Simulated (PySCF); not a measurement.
# C₃H₅BN₂: core binding energies at several levels of theory

How much do the core binding energies of C₃H₅BN₂ (`[BH3-][N+]#CCC#N`) depend on the level of theory, and what does each level cost?

Programs: PySCF 2.14.0, with density-fitted response routines of our own. Each step states its level of theory. These are calculated values for one molecule in the gas phase, unless marked as measured. Atoms are numbered from 0 throughout.

**1. The starting structure**

11 atoms, charge 0, multiplicity 1; geometry from: GFN2-xTB. The atoms were then displaced at random by about 0.01 Å, so the start is not that level's minimum.

Bonds of the start (Å): B0–N1 1.48, N1–C2 1.17, C2–C3 1.39, C3–C4 1.46, C4–N5 1.15, B0–H6 1.18, B0–H7 1.18, B0–H8 1.21, C3–H9 1.12, C3–H10 1.10.

**2. Geometry optimisation at PBE0-D3(BJ)/def2-SVP**

Job settings and geometry (Å):

```
{"job": {"xc": "PBE0", "basis": "def2-SVP", "d3": "d3bj", "grid": 1, "shake": 0.01, "kind": "geom"}, "charge": 0, "multiplicity": 1}
B      2.336450    -0.048380     0.154380
N      0.865550    -0.158760     0.037390
C     -0.290910    -0.281880    -0.046860
C     -1.671140    -0.402580    -0.144420
C     -2.285340     0.847580    -0.583380
N     -2.741210     1.848070    -0.915300
H      2.589660    -0.316200     1.275130
H      2.787820    -0.773100    -0.654600
H      2.547310     1.122990    -0.082050
H     -2.129180    -0.677640     0.844700
H     -1.970910    -1.185940    -0.860720
```

Command:

```
$ OMP_NUM_THREADS=1 python probes_run.py task.json out
```

This one command runs all jobs of the session in turn.

Output:

```text
step   0  E = -251.11970790  max force = 0.089257
step   1  E = -251.12581503  max force = 0.014024
step   2  E = -251.12654512  max force = 0.007393
step   3  E = -251.12706592  max force = 0.003933
step   4  E = -251.12714243  max force = 0.002469
step   5  E = -251.12716195  max force = 0.000565
step   6  E = -251.12716436  max force = 0.000240
optimisation converged
```

It took 47 s on 1 thread of Arm Neoverse N1, shared host; peak memory 0.44 GiB.

The steps of the relaxation:

| step | energy from step 0 (eV) | largest force component (eV/Å) |
| --- | --- | --- |
| 0 | 0.0000 | 4.5898 |
| 1 | -0.1662 | 0.7211 |
| 2 | -0.1861 | 0.3802 |
| 3 | -0.2002 | 0.2022 |
| 4 | -0.2023 | 0.1270 |
| 5 | -0.2028 | 0.0291 |
| 6 | -0.2029 | 0.0123 |

Close pairs (by a distance rule), those that changed most:

| bond | before (Å) | after (Å) | change (Å) |
| --- | --- | --- | --- |
| C2–C3 | 1.389 | 1.457 | +0.068 |
| B0–H7 | 1.176 | 1.223 | +0.047 |
| B0–N1 | 1.480 | 1.525 | +0.046 |
| B0–H6 | 1.180 | 1.223 | +0.043 |
| C3–H9 | 1.124 | 1.104 | -0.020 |
| N1–C2 | 1.166 | 1.150 | -0.016 |
| B0–H8 | 1.213 | 1.222 | +0.009 |
| C4–N5 | 1.148 | 1.155 | +0.007 |

The end geometry stands in the next job.

| at the end point | value |
| --- | --- |
| point group (found at 0.08 Å tolerance) | C1 |
| rotational constants (GHz, main isotopes) | 13.152, 1.522, 1.392 |
| dipole moment (D) | 5.85 |

**3. Core holes by ΔSCF: SCAN, X2C**

Job settings and geometry (Å):

```
{"job": {"kind": "xps"}, "charge": 0, "multiplicity": 1}
B      2.386344    -0.129988     0.168160
N      0.866874    -0.171578     0.041878
C     -0.278601    -0.212342    -0.051388
C     -1.729066    -0.305111    -0.157504
C     -2.354013     0.944159    -0.588146
N     -2.867825     1.921322    -0.927437
H      2.627542    -0.468499     1.318298
H      2.805130    -0.920960    -0.665206
H      2.704350     1.026430    -0.066845
H     -2.140084    -0.602349     0.822783
H     -1.984084    -1.107886    -0.870778
```

Level: delta-SCF UKS SCAN, pcX-2 on the ionised atom, pcseg-1 elsewhere, spin-free X2C.

Output:

```text
ground state, core basis on atom 0 (B), 140 functions
  cycle   1  E = -251.43129971  |g| = 6.26e-01
  cycle   2  E = -250.51479114  |g| = 1.93e+00
  cycle   3  E = -251.54462378  |g| = 1.55e-01
  cycle   4  E = -251.55068833  |g| = 5.93e-02
  cycle   5  E = -251.55102669  |g| = 5.21e-02
  cycle   6  E = -251.55164779  |g| = 7.47e-03
  cycle   7  E = -251.55166103  |g| = 2.14e-03
  cycle   8  E = -251.55166228  |g| = 4.63e-04
  E(ground) = -251.56340117 Eh
hole in B 1s of atom 0
  cycle   1  E = -243.99593065  |g| = 1.17e+00
  cycle   2  E = -243.51027379  |g| = 1.38e+00
  cycle   3  E = -244.26723438  |g| = 5.50e-01
  cycle   4  E = -244.32402368  |g| = 4.34e-01
  cycle   5  E = -244.40538921  |g| = 8.61e-02
  cycle   6  E = -244.40636610  |g| = 7.28e-02
  cycle   7  E = -244.40869776  |g| = 1.36e-02
  cycle   8  E = -244.40878915  |g| = 4.72e-03
  cycle   9  E = -244.40880472  |g| = 1.45e-03
  cycle  10  E = -244.40880668  |g| = 7.41e-04
  cycle  11  E = -244.40880742  |g| = 3.88e-04
  E(ion) = -244.42195853 Eh   <S^2> = 0.7673   hole on atom = 1.000   binding energy = 194.329 eV
ground state, core basis on atom 1 (N), 140 functions
  cycle   1  E = -251.57613721  |g| = 7.29e-02
  cycle   2  E = -251.57594129  |g| = 3.12e-02
  cycle   3  E = -251.57492486  |g| = 7.28e-02
  cycle   4  E = -251.57617492  |g| = 8.98e-03
  cycle   5  E = -251.57619429  |g| = 2.09e-03
  cycle   6  E = -251.57619531  |g| = 6.88e-04
  cycle   7  E = -251.57619565  |g| = 5.69e-05
  E(ground) = -251.58484782 Eh
hole in N 1s of atom 1
  cycle   1  E = -235.88387356  |g| = 1.86e+00
  cycle   2  E = -229.82466153  |g| = 3.17e+00
  cycle   3  E = -229.10306387  |g| = 2.43e+00
  cycle   4  E = -236.16327324  |g| = 8.12e-01
  cycle   5  E = -234.47307619  |g| = 1.79e+00
  cycle   6  E = -236.51133440  |g| = 3.84e-01
  cycle   7  E = -236.48724801  |g| = 4.27e-01
  cycle   8  E = -236.58507136  |g| = 1.12e-01
  cycle   9  E = -236.59573681  |g| = 3.56e-02
  cycle  10  E = -236.59664218  |g| = 9.81e-03
  cycle  11  E = -236.59681320  |g| = 7.09e-03
  cycle  12  E = -236.59695654  |g| = 5.76e-03
  cycle  13  E = -236.59705770  |g| = 2.27e-03
  cycle  14  E = -236.59706240  |g| = 1.37e-03
  cycle  15  E = -236.59706402  |g| = 5.65e-04
  cycle  16  E = -236.59706431  |g| = 1.82e-04
  E(ion) = -236.60541194 Eh   <S^2> = 0.8421   hole on atom = 1.000   binding energy = 407.611 eV
ground state, core basis on atom 2 (C), 140 functions
  cycle   1  E = -251.56529346  |g| = 5.76e-02
  cycle   2  E = -251.56520063  |g| = 2.49e-02
  cycle   3  E = -251.56477363  |g| = 4.97e-02
  cycle   4  E = -251.56533602  |g| = 5.89e-03
  cycle   5  E = -251.56534156  |g| = 2.21e-03
  cycle   6  E = -251.56534388  |g| = 5.54e-04
  cycle   7  E = -251.56534515  |g| = 1.27e-04
  E(ground) = -251.57772371 Eh
hole in C 1s of atom 2
  cycle   1  E = -240.19816649  |g| = 1.51e+00
  cycle   2  E = -236.06421790  |g| = 2.82e+00
  cycle   3  E = -240.30770259  |g| = 8.70e-01
  cycle   4  E = -240.54946046  |g| = 7.03e-01
  cycle   5  E = -240.61444450  |g| = 5.25e-01
  cycle   6  E = -240.76823597  |g| = 1.53e-01
  cycle   7  E = -240.77362997  |g| = 1.03e-01
  cycle   8  E = -240.77813867  |g| = 2.48e-02
  cycle   9  E = -240.77865577  |g| = 6.56e-03
  cycle  10  E = -240.77871653  |g| = 3.74e-03
  cycle  11  E = -240.77874580  |g| = 1.57e-03
  cycle  12  E = -240.77875003  |g| = 9.31e-04
  cycle  13  E = -240.77875051  |g| = 1.68e-04
  E(ion) = -240.79002408 Eh   <S^2> = 0.8406   hole on atom = 1.000   binding energy = 293.548 eV
ground state, core basis on atom 3 (C), 140 functions
  cycle   1  E = -251.56179675  |g| = 6.05e-02
  cycle   2  E = -251.56087817  |g| = 6.75e-02
  cycle   3  E = -251.56102276  |g| = 6.30e-02
  cycle   4  E = -251.56191139  |g| = 1.15e-02
  cycle   5  E = -251.56193939  |g| = 4.60e-03
  cycle   6  E = -251.56194309  |g| = 3.10e-04
  E(ground) = -251.57235547 Eh
hole in C 1s of atom 3
  cycle   1  E = -240.16718673  |g| = 1.51e+00
  cycle   2  E = -233.21160696  |g| = 3.45e+00
  cycle   3  E = -239.89230377  |g| = 1.18e+00
  cycle   4  E = -240.44371093  |g| = 7.91e-01
  cycle   5  E = -240.45984026  |g| = 6.00e-01
  cycle   6  E = -240.71808696  |g| = 1.10e-01
  cycle   7  E = -240.72428315  |g| = 5.26e-02
  cycle   8  E = -240.72562572  |g| = 2.69e-02
  cycle   9  E = -240.72591907  |g| = 1.20e-02
  cycle  10  E = -240.72600844  |g| = 3.48e-03
  cycle  11  E = -240.72603692  |g| = 1.86e-03
  cycle  12  E = -240.72604979  |g| = 1.04e-03
  cycle  13  E = -240.72605337  |g| = 5.15e-04
  cycle  14  E = -240.72605452  |g| = 1.90e-04
  E(ion) = -240.73599433 Eh   <S^2> = 0.7740   hole on atom = 1.000   binding energy = 294.872 eV
ground state, core basis on atom 4 (C), 140 functions
  cycle   1  E = -251.56526141  |g| = 5.92e-02
  cycle   2  E = -251.56492159  |g| = 4.37e-02
  cycle   3  E = -251.56430126  |g| = 6.80e-02
  cycle   4  E = -251.56533420  |g| = 8.83e-03
  cycle   5  E = -251.56535211  |g| = 3.34e-03
  cycle   6  E = -251.56535397  |g| = 4.54e-04
  E(ground) = -251.57808366 Eh
hole in C 1s of atom 4
  cycle   1  E = -240.23159988  |g| = 1.50e+00
  cycle   2  E = -233.84591553  |g| = 2.85e+00
  cycle   3  E = -237.08274870  |g| = 2.00e+00
  cycle   4  E = -240.41612182  |g| = 8.34e-01
  cycle   5  E = -240.40568315  |g| = 7.65e-01
  cycle   6  E = -240.72894730  |g| = 2.83e-01
  cycle   7  E = -240.76215974  |g| = 1.77e-01
  cycle   8  E = -240.39961955  |g| = 6.85e-01
  cycle   9  E = -240.77647711  |g| = 4.56e-02
  cycle  10  E = -240.77785061  |g| = 2.39e-02
  cycle  11  E = -240.77853835  |g| = 6.86e-03
  cycle  12  E = -240.77858901  |g| = 4.49e-03
  cycle  13  E = -240.77862732  |g| = 2.27e-03
  cycle  14  E = -240.77864018  |g| = 1.17e-03
  cycle  15  E = -240.77864357  |g| = 4.44e-04
  E(ion) = -240.78968374 Eh   <S^2> = 0.8418   hole on atom = 1.000   binding energy = 293.567 eV
ground state, core basis on atom 5 (N), 140 functions
  cycle   1  E = -251.57434886  |g| = 7.38e-02
  cycle   2  E = -251.57377485  |g| = 5.58e-02
  cycle   3  E = -251.57283306  |g| = 8.60e-02
  cycle   4  E = -251.57442354  |g| = 9.28e-03
  cycle   5  E = -251.57443944  |g| = 3.95e-03
  cycle   6  E = -251.57444378  |g| = 3.78e-04
  E(ground) = -251.58356804 Eh
hole in N 1s of atom 5
  cycle   1  E = -235.93783042  |g| = 1.84e+00
  cycle   2  E = -230.53883960  |g| = 2.75e+00
  cycle   3  E = -235.49943013  |g| = 1.27e+00
  cycle   4  E = -236.20024370  |g| = 1.01e+00
  cycle   5  E = -236.61525350  |g| = 2.19e-01
  cycle   6  E = -236.48830214  |g| = 4.40e-01
  cycle   7  E = -236.63501631  |g| = 9.41e-02
  cycle   8  E = -236.62990584  |g| = 9.35e-02
  cycle   9  E = -236.63955682  |g| = 1.33e-02
  cycle  10  E = -236.63972899  |g| = 8.70e-03
  cycle  11  E = -236.63979704  |g| = 5.24e-03
  cycle  12  E = -236.63984011  |g| = 2.56e-03
  cycle  13  E = -236.63985225  |g| = 1.03e-03
  cycle  14  E = -236.63985372  |g| = 5.75e-04
  cycle  15  E = -236.63985405  |g| = 5.86e-04
  cycle  16  E = -236.63985453  |g| = 2.80e-04
  E(ion) = -236.64915665 Eh   <S^2> = 0.8252   hole on atom = 1.000   binding energy = 406.386 eV
```

Wall time 63 s (1 thread of Arm Neoverse N1, shared host); peak memory 0.46 GiB.

Binding energies by hole, beside the orbital energy of the ground state; the difference holds orbital relaxation and, for a density functional, its self-interaction error:

| hole | stands for | environment | ΔSCF (eV) | −ε (eV) | ⟨S²⟩ |
| --- | --- | --- | --- | --- | --- |
| B1s on B0 | B0 | boron bonded to N, 3 H | 194.33 | 178.7 | 0.767 |
| N1s on N1 | N1 | donor nitrogen of a Lewis adduct | 407.61 | 388.8 | 0.842 |
| C1s on C2 | C2 | nitrilium-type carbon | 293.55 | 276.9 | 0.841 |
| C1s on C3 | C3 | sp3 CH2 α to a nitrile | 294.87 | 277.7 | 0.774 |
| C1s on C4 | C4 | nitrile carbon | 293.57 | 276.0 | 0.842 |
| N1s on N5 | N5 | nitrile nitrogen | 406.39 | 387.3 | 0.825 |

**4. X-ray photoelectron lines: B3LYP, X2C**

Settings changed since step 3:

```diff
@@ -1,2 +1,2 @@
-{"job": {"kind": "xps"}, "charge": 0, "multiplicity": 1}
+{"job": {"kind": "xps", "xc": "B3LYP"}, "charge": 0, "multiplicity": 1}
 B      2.386344    -0.129988     0.168160
```

Level: delta-SCF UKS B3LYP, pcX-2 on the ionised atom, pcseg-1 elsewhere, spin-free X2C.

Output:

```text
ground state, core basis on atom 0 (B), 140 functions
  cycle   1  E = -251.57293902  |g| = 6.49e-01
  cycle   2  E = -250.89424645  |g| = 1.79e+00
  cycle   3  E = -251.69843535  |g| = 9.06e-02
  cycle   4  E = -251.70050005  |g| = 5.52e-02
  cycle   5  E = -251.70119593  |g| = 1.23e-02
  cycle   6  E = -251.70123503  |g| = 4.34e-03
  cycle   7  E = -251.70123837  |g| = 2.58e-03
  cycle   8  E = -251.70123940  |g| = 2.06e-04
  E(ground) = -251.70093473 Eh
hole in B 1s of atom 0
  cycle   1  E = -244.13138337  |g| = 1.17e+00
  cycle   2  E = -243.89871153  |g| = 1.20e+00
  cycle   3  E = -244.46828645  |g| = 4.29e-01
  cycle   4  E = -244.50196195  |g| = 3.39e-01
  cycle   5  E = -244.54946683  |g| = 5.44e-02
  cycle   6  E = -244.55029494  |g| = 3.38e-02
  cycle   7  E = -244.55075974  |g| = 8.08e-03
  cycle   8  E = -244.55079576  |g| = 1.14e-03
  cycle   9  E = -244.55079713  |g| = 5.79e-04
  cycle  10  E = -244.55079728  |g| = 2.23e-04
  E(ion) = -244.55044723 Eh   <S^2> = 0.7583   hole on atom = 1.000   binding energy = 194.575 eV
ground state, core basis on atom 1 (N), 140 functions
  cycle   1  E = -251.72032288  |g| = 5.83e-02
  cycle   2  E = -251.71971103  |g| = 6.16e-02
  cycle   3  E = -251.72011692  |g| = 4.32e-02
  cycle   4  E = -251.72048263  |g| = 9.21e-03
  cycle   5  E = -251.72050307  |g| = 3.53e-03
  cycle   6  E = -251.72050508  |g| = 3.76e-04
  E(ground) = -251.72037982 Eh
hole in N 1s of atom 1
  cycle   1  E = -236.03627300  |g| = 1.87e+00
  cycle   2  E = -232.56846050  |g| = 3.08e+00
  cycle   3  E = -236.07633701  |g| = 1.12e+00
  cycle   4  E = -236.03272128  |g| = 1.16e+00
  cycle   5  E = -236.65886782  |g| = 3.27e-01
  cycle   6  E = -236.71922357  |g| = 1.87e-01
  cycle   7  E = -236.73402708  |g| = 8.77e-02
  cycle   8  E = -236.73745793  |g| = 1.19e-02
  cycle   9  E = -236.73761598  |g| = 3.73e-03
  cycle  10  E = -236.73764805  |g| = 2.14e-03
  cycle  11  E = -236.73766617  |g| = 1.03e-03
  cycle  12  E = -236.73767354  |g| = 5.72e-04
  cycle  13  E = -236.73767414  |g| = 1.95e-04
  E(ion) = -236.73757794 Eh   <S^2> = 0.7747   hole on atom = 1.000   binding energy = 407.703 eV
ground state, core basis on atom 2 (C), 140 functions
  cycle   1  E = -251.71201118  |g| = 5.99e-02
  cycle   2  E = -251.70989984  |g| = 1.09e-01
  cycle   3  E = -251.71227354  |g| = 2.38e-02
  cycle   4  E = -251.71236197  |g| = 1.27e-02
  cycle   5  E = -251.71239826  |g| = 1.42e-03
  cycle   6  E = -251.71239756  |g| = 1.16e-04
  E(ground) = -251.71252882 Eh
hole in C 1s of atom 2
  cycle   1  E = -240.34379971  |g| = 1.52e+00
  cycle   2  E = -236.72461413  |g| = 2.75e+00
  cycle   3  E = -240.56806027  |g| = 7.46e-01
  cycle   4  E = -240.78951880  |g| = 5.32e-01
  cycle   5  E = -240.86490474  |g| = 3.09e-01
  cycle   6  E = -240.90964450  |g| = 8.52e-02
  cycle   7  E = -240.91201500  |g| = 3.63e-02
  cycle   8  E = -240.91263940  |g| = 8.39e-03
  cycle   9  E = -240.91271355  |g| = 3.29e-03
  cycle  10  E = -240.91274794  |g| = 2.11e-03
  cycle  11  E = -240.91276420  |g| = 9.59e-04
  cycle  12  E = -240.91276486  |g| = 3.62e-04
  E(ion) = -240.91284614 Eh   <S^2> = 0.8028   hole on atom = 1.000   binding energy = 293.874 eV
ground state, core basis on atom 3 (C), 140 functions
  cycle   1  E = -251.70753481  |g| = 4.42e-02
  cycle   2  E = -251.70745947  |g| = 2.64e-02
  cycle   3  E = -251.70743206  |g| = 2.89e-02
  cycle   4  E = -251.70759583  |g| = 9.40e-03
  cycle   5  E = -251.70761587  |g| = 1.66e-03
  cycle   6  E = -251.70761636  |g| = 2.40e-04
  E(ground) = -251.70773945 Eh
hole in C 1s of atom 3
  cycle   1  E = -240.31726365  |g| = 1.51e+00
  cycle   2  E = -233.95317975  |g| = 3.38e+00
  cycle   3  E = -240.23568630  |g| = 1.04e+00
  cycle   4  E = -240.65785862  |g| = 7.05e-01
  cycle   5  E = -240.80444426  |g| = 2.94e-01
  cycle   6  E = -240.86233630  |g| = 9.66e-02
  cycle   7  E = -240.86674231  |g| = 3.94e-02
  cycle   8  E = -240.86711982  |g| = 2.52e-02
  cycle   9  E = -240.86740617  |g| = 3.44e-03
  cycle  10  E = -240.86741238  |g| = 7.77e-04
  cycle  11  E = -240.86741345  |g| = 3.15e-04
  E(ion) = -240.86754529 Eh   <S^2> = 0.7591   hole on atom = 1.000   binding energy = 294.977 eV
ground state, core basis on atom 4 (C), 140 functions
  cycle   1  E = -251.71271195  |g| = 4.67e-02
  cycle   2  E = -251.71249024  |g| = 3.98e-02
  cycle   3  E = -251.71255336  |g| = 3.58e-02
  cycle   4  E = -251.71280915  |g| = 8.19e-03
  cycle   5  E = -251.71282361  |g| = 2.97e-03
  cycle   6  E = -251.71282475  |g| = 2.30e-04
  E(ground) = -251.71287705 Eh
hole in C 1s of atom 4
  cycle   1  E = -240.37917392  |g| = 1.51e+00
  cycle   2  E = -234.26297637  |g| = 2.76e+00
  cycle   3  E = -239.66067269  |g| = 1.40e+00
  cycle   4  E = -240.72439282  |g| = 6.21e-01
  cycle   5  E = -240.86900326  |g| = 3.09e-01
  cycle   6  E = -240.89573677  |g| = 1.98e-01
  cycle   7  E = -240.91219415  |g| = 5.58e-02
  cycle   8  E = -240.91353723  |g| = 8.26e-03
  cycle   9  E = -240.91358851  |g| = 5.99e-03
  cycle  10  E = -240.91363318  |g| = 2.78e-03
  cycle  11  E = -240.91365598  |g| = 1.70e-03
  cycle  12  E = -240.91366305  |g| = 6.95e-04
  cycle  13  E = -240.91366409  |g| = 1.85e-04
  E(ion) = -240.91373820 Eh   <S^2> = 0.7842   hole on atom = 1.000   binding energy = 293.860 eV
ground state, core basis on atom 5 (N), 140 functions
  cycle   1  E = -251.71944539  |g| = 6.10e-02
  cycle   2  E = -251.71807183  |g| = 8.77e-02
  cycle   3  E = -251.71938835  |g| = 3.72e-02
  cycle   4  E = -251.71966169  |g| = 9.94e-03
  cycle   5  E = -251.71968245  |g| = 6.58e-04
  cycle   6  E = -251.71968305  |g| = 1.71e-04
  E(ground) = -251.71966585 Eh
hole in N 1s of atom 5
  cycle   1  E = -236.08912378  |g| = 1.85e+00
  cycle   2  E = -230.72129839  |g| = 2.78e+00
  cycle   3  E = -235.86178518  |g| = 1.16e+00
  cycle   4  E = -236.45049735  |g| = 8.86e-01
  cycle   5  E = -236.75814238  |g| = 1.91e-01
  cycle   6  E = -236.76211903  |g| = 1.84e-01
  cycle   7  E = -236.77778785  |g| = 3.00e-02
  cycle   8  E = -236.77843391  |g| = 1.22e-02
  cycle   9  E = -236.77851475  |g| = 3.20e-03
  cycle  10  E = -236.77852866  |g| = 1.76e-03
  cycle  11  E = -236.77853316  |g| = 1.23e-03
  cycle  12  E = -236.77853433  |g| = 4.70e-04
  E(ion) = -236.77855429 Eh   <S^2> = 0.7817   hole on atom = 1.000   binding energy = 406.568 eV
```

Run time: 74 s. Hardware: 1 thread of Arm Neoverse N1, shared host; peak memory 0.53 GiB.

The holes in one table. −ε is the ground-state orbital energy:

| hole | stands for | environment | ΔSCF (eV) | −ε (eV) | ⟨S²⟩ |
| --- | --- | --- | --- | --- | --- |
| B1s on B0 | B0 | boron bonded to N, 3 H | 194.57 | 182.3 | 0.758 |
| N1s on N1 | N1 | donor nitrogen of a Lewis adduct | 407.70 | 392.6 | 0.775 |
| C1s on C2 | C2 | nitrilium-type carbon | 293.87 | 280.4 | 0.803 |
| C1s on C3 | C3 | sp3 CH2 α to a nitrile | 294.98 | 281.0 | 0.759 |
| C1s on C4 | C4 | nitrile carbon | 293.86 | 279.5 | 0.784 |
| N1s on N5 | N5 | nitrile nitrogen | 406.57 | 391.2 | 0.782 |

[end of part 1 of 4]
